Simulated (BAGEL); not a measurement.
# GeSiH6 (SMILES [SiH3][GeH3]), step by step

Aim: the energy (HF/6-31G*), then the energy (NEVPT2(2,2)/6-31G*), then a single-point energy (CASPT2(2,2)/6-31G*) of GeSiH6. 

The results are computed with BAGEL 1.2.2.

2 further runs of the same task are left out: 2 set aside as unsound or not needed.

### Step 1. The structure to begin with

The species is GeSiH6 (8 atoms), meant as a singlet with charge 0. As SMILES, `[SiH3][GeH3]`. The coordinates come from a PBE0-D4/def2-TZVP relaxation.

Bond lengths: Si1–Ge2 2.378 Å, Si1–H3 1.487 Å, Si1–H4 1.487 Å, Si1–H5 1.487 Å, Ge2–H6 1.538 Å, Ge2–H7 1.538 Å, Ge2–H8 1.538 Å. Some angles: Si1–Ge2–H6 110.6°, Si1–Ge2–H7 110.6°, Si1–Ge2–H8 110.6°, Ge2–Si1–H3 110.1°, Ge2–Si1–H4 110.1°, Ge2–Si1–H5 110.1°, H6–Ge2–H7 108.3°, H6–Ge2–H8 108.3°, H7–Ge2–H8 108.3°, H3–Si1–H4 108.8°.

### Step 2. A single-point energy at HF/6-31G(d) (density fitting with svp-jkfit, spherical functions) (run 1)

File calc.json:

```json
{ "bagel": [

{
  "title": "molecule",
  "basis": "6-31gs.json",
  "df_basis": "svp-jkfit",
  "angstrom": true,
  "geometry": [
    { "atom": "Si", "xyz": [      -0.516725,       0.386464,      -1.010181 ] },
    { "atom": "Ge", "xyz": [       0.529675,      -0.393836,       0.977419 ] },
    { "atom": "H", "xyz": [      -1.894925,       0.857164,      -0.710881 ] },
    { "atom": "H", "xyz": [      -0.590825,      -0.708436,      -2.013281 ] },
    { "atom": "H", "xyz": [       0.260775,       1.514464,      -1.587381 ] },
    { "atom": "H", "xyz": [       0.619075,       0.733564,       2.019419 ] },
    { "atom": "H", "xyz": [       1.954275,      -0.890536,       0.679119 ] },
    { "atom": "H", "xyz": [      -0.269300,      -1.556200,       1.590100 ] }
  ]
},

{
  "title": "hf"
},

{
  "title": "print",
  "file": "orbitals.molden",
  "orbitals": true
}

]}
```

The basis set 6-31G* is read from a file made from the Basis Set Exchange's data (not shown).

On the command line:

```bash
$ BAGEL_NUM_THREADS=1 BAGEL calc.json > calc.out
```

Log:

```text
* using 1 threads per process

  ===============================================================
  ===============================================================

  *** Geometry ***

  { "atom" : "Si", "xyz" : [     -0.976469,      0.730311,     -1.908965 ] },
  { "atom" : "Ge", "xyz" : [      1.000941,     -0.744242,      1.847054 ] },
  { "atom" : "H", "xyz" : [     -3.580889,      1.619805,     -1.343370 ] },
  { "atom" : "H", "xyz" : [     -1.116497,     -1.338750,     -3.804550 ] },
  { "atom" : "H", "xyz" : [      0.492793,      2.861922,     -2.999715 ] },
  { "atom" : "H", "xyz" : [      1.169882,      1.386235,      3.816149 ] },
  { "atom" : "H", "xyz" : [      3.693045,     -1.682869,      1.283349 ] },
  { "atom" : "H", "xyz" : [     -0.508903,     -2.940792,      3.004854 ] },

  Number of auxiliary basis functions:      502

  Since a DF basis is specified, we compute 2- and 3-index integrals:
    o Being stored without compression. Storage requirement is 0.015 GB

  Number of basis functions:       62
  Number of electrons      :       52

    * METHOD: MOLECULE                             0.25

  *** RHF ***

  === Nuclear Repulsion ===
   172.8487301249

      * DIIS with orbital gradients will be used.

  === RHF iteration (6-31gs.json) ===
      0      -2367.42637550          0.00795516           0.06
      1      -2367.46088061          0.00234762           0.05
      2      -2367.46392278          0.00066969           0.05
      3      -2367.46404454          0.00014944           0.05
      4      -2367.46405373          0.00003893           0.05
      5      -2367.46405476          0.00000442           0.05
      6      -2367.46405479          0.00000088           0.05
      7      -2367.46405479          0.00000010           0.05
      8      -2367.46405479          0.00000003           0.05
      9      -2367.46405479          0.00000001           0.05
    * SCF iteration converged.

    * Permanent dipole moment:
           (    0.012375,    -0.008730,     0.023308) a.u.

    * METHOD: HF                                   0.73

    * METHOD: PRINT                                0.01

  ===============================================================
```

Wall time 1.1 s (1 thread of Arm Neoverse V1, shared host); peak memory 0.15 GiB.

### Step 3. A single-point energy at NEVPT2(2,2)/6-31G(d) (density fitting with svp-jkfit, spherical functions) (run 2)

File input.json:

```json
{ "bagel" : [

{
  "title" : "molecule",
  "basis" : "6-31gs.json",
  "df_basis" : "svp-jkfit",
  "angstrom" : "true",
  "geometry" : [
    { "atom" : "Si", "xyz" : [   -0.516725,    0.386464,   -1.010181 ] },
    { "atom" : "Ge", "xyz" : [    0.529675,   -0.393836,    0.977419 ] },
    { "atom" : "H", "xyz" : [   -1.894925,    0.857164,   -0.710881 ] },
    { "atom" : "H", "xyz" : [   -0.590825,   -0.708436,   -2.013281 ] },
    { "atom" : "H", "xyz" : [    0.260775,    1.514464,   -1.587381 ] },
    { "atom" : "H", "xyz" : [    0.619075,    0.733564,    2.019419 ] },
    { "atom" : "H", "xyz" : [    1.954275,   -0.890536,    0.679119 ] },
    { "atom" : "H", "xyz" : [   -0.269300,   -1.556200,    1.590100 ] }
  ]
},
{ "title" : "hf" },
{ "title" : "nevpt2", "nstate" : 1, "nact" : 2, "nclosed" : 25, "active" : [24, 28], "maxiter" : 200, "natocc" : "true", "ncore" : 14 },
{ "title" : "print", "file" : "orbitals.molden", "orbitals" : "true" }

]}
```

The basis set 6-31G* is read from a file made from the Basis Set Exchange's data (not shown).

On the command line:

```bash
$ BAGEL_NUM_THREADS=1 BAGEL input.json > input.out
```

Log:

```text
* using 1 threads per process

  ===============================================================
  ===============================================================

  *** Geometry ***

  { "atom" : "Si", "xyz" : [     -0.976469,      0.730311,     -1.908965 ] },
  { "atom" : "Ge", "xyz" : [      1.000941,     -0.744242,      1.847054 ] },
  { "atom" : "H", "xyz" : [     -3.580889,      1.619805,     -1.343370 ] },
[... 4 lines of this table left out ...]
  { "atom" : "H", "xyz" : [     -0.508903,     -2.940792,      3.004854 ] },

  Number of auxiliary basis functions:      502

  Since a DF basis is specified, we compute 2- and 3-index integrals:
    o Being stored without compression. Storage requirement is 0.015 GB

[... 18 lines left out ...]
    * SCF iteration converged.
[... 1 line left out ...]
    * Permanent dipole moment:
[... 28 lines left out ...]
    * Second-order optimization converged. *

     guess   0:   closed 1.                   open ..

  === FCI iteration ===

      0  0     -2367.46387361     6.98e-02      0.00
      1  0     -2367.47834205     2.60e-03      0.00
      2  0 *   -2367.47837610     4.52e-16      0.00

     * ci vector, state   0, <S^2> = 0.0000
       2.     0.9946355352
       .2    -0.1034415400

  === DF-NEVPT2 calculation ===

    * 3-index integral transformation done
    * assembly done

      NEVPT2 correlation energy:   -0.3143708829      0.06

          (+0)     -0.2886013269
          (+0)'    -0.0040073786
          (+1)     -0.0045078236
          (+1)'    -0.0000000000
          (+2)     -0.0002217309
          (-1)     -0.0132954148
          (-1)'     0.0000000000
          (-2)     -0.0037372082

      NEVPT2 total energy:       -2367.7927469788

    * METHOD: NEVPT2                               3.55

    * METHOD: PRINT                                0.01

  ===============================================================
```

It took 4.8 s on 1 thread of Arm Neoverse V1, shared host; peak memory 0.15 GiB.

### Step 4. The energy at CASPT2(2,2)/6-31G(d) (density fitting with svp-jkfit, spherical functions) (run 3)

File calc.json:

```json
{ "bagel" : [

{
  "title" : "molecule",
  "basis" : "6-31gs.json",
  "df_basis" : "svp-jkfit",
  "angstrom" : true,
  "geometry" : [
    { "atom" : "Si", "xyz" : [   -0.516725,    0.386464,   -1.010181 ] },
    { "atom" : "Ge", "xyz" : [    0.529675,   -0.393836,    0.977419 ] },
    { "atom" : "H", "xyz" : [   -1.894925,    0.857164,   -0.710881 ] },
    { "atom" : "H", "xyz" : [   -0.590825,   -0.708436,   -2.013281 ] },
    { "atom" : "H", "xyz" : [    0.260775,    1.514464,   -1.587381 ] },
    { "atom" : "H", "xyz" : [    0.619075,    0.733564,    2.019419 ] },
    { "atom" : "H", "xyz" : [    1.954275,   -0.890536,    0.679119 ] },
    { "atom" : "H", "xyz" : [   -0.269300,   -1.556200,    1.590100 ] }
  ]
},
{ "title" : "hf" },
{ "title" : "casscf", "nstate" : 1, "nact" : 2, "nclosed" : 25, "active" : [24, 28], "maxiter" : 200, "natocc" : true },
{ "title" : "print", "file" : "orbitals.molden", "orbitals" : true },
{ "title" : "smith", "method" : "caspt2", "ms" : true, "xms" : true, "sssr" : true, "shift" : 0.2, "shift_imag" : true, "ncore" : 14 }

]}
```

The basis set 6-31G* is read from a file made from the Basis Set Exchange's data (not shown).

On the command line:

```bash
$ BAGEL_NUM_THREADS=1 BAGEL calc.json > calc.out
```

Log:

```text
* using 1 threads per process

  ===============================================================
  ===============================================================

  *** Geometry ***

  { "atom" : "Si", "xyz" : [     -0.976469,      0.730311,     -1.908965 ] },
  { "atom" : "Ge", "xyz" : [      1.000941,     -0.744242,      1.847054 ] },
  { "atom" : "H", "xyz" : [     -3.580889,      1.619805,     -1.343370 ] },
[... 4 lines of this table left out ...]
  { "atom" : "H", "xyz" : [     -0.508903,     -2.940792,      3.004854 ] },

  Number of auxiliary basis functions:      502

  Since a DF basis is specified, we compute 2- and 3-index integrals:
    o Being stored without compression. Storage requirement is 0.015 GB

[... 18 lines left out ...]
    * SCF iteration converged.
[... 1 line left out ...]
    * Permanent dipole moment:
[... 27 lines left out ...]
    * Second-order optimization converged. *
[... 9 lines left out ...]
     * ci vector, state   0, <S^2> = 0.0000
[... 16 lines left out ...]
    * Zeroth order energy : state  0       -0.9773465214
[... 4 lines left out ...]
       #      aibj      arbs      arbi      airj      risj      airs      arst      rist         Etot      error   time
[... 10 lines left out ...]
      ------------------------------------------------------------------------------------------------------------------

    * CASPT2 energy : state  0    -2367.7961868741
        w/o shift correction      -2367.7945227150
        reference weight              0.9145894841

    * METHOD: SMITH                                0.35

  ===============================================================
```

It took 4.8 s on 1 thread of Arm Neoverse V1, shared host; peak memory 0.15 GiB.

### Step 5. Summary of results

| quantity | value |
| --- | --- |
| run 1, HF/6-31G*: total energy | -2367.46405 Eh |
| run 1, HF/6-31G*: dipole moment | 0.07 D |
| run 1, HF/6-31G*: HOMO energy | -10.81 eV |
| run 1, HF/6-31G*: LUMO energy | 3.57 eV |
| run 1, HF/6-31G*: HOMO–LUMO gap | 14.38 eV |
| run 2, NEVPT2(2,2)/6-31G*: total energy | -2367.79275 Eh |
| run 3, CASPT2(2,2)/6-31G*: total energy | -2367.79619 Eh |
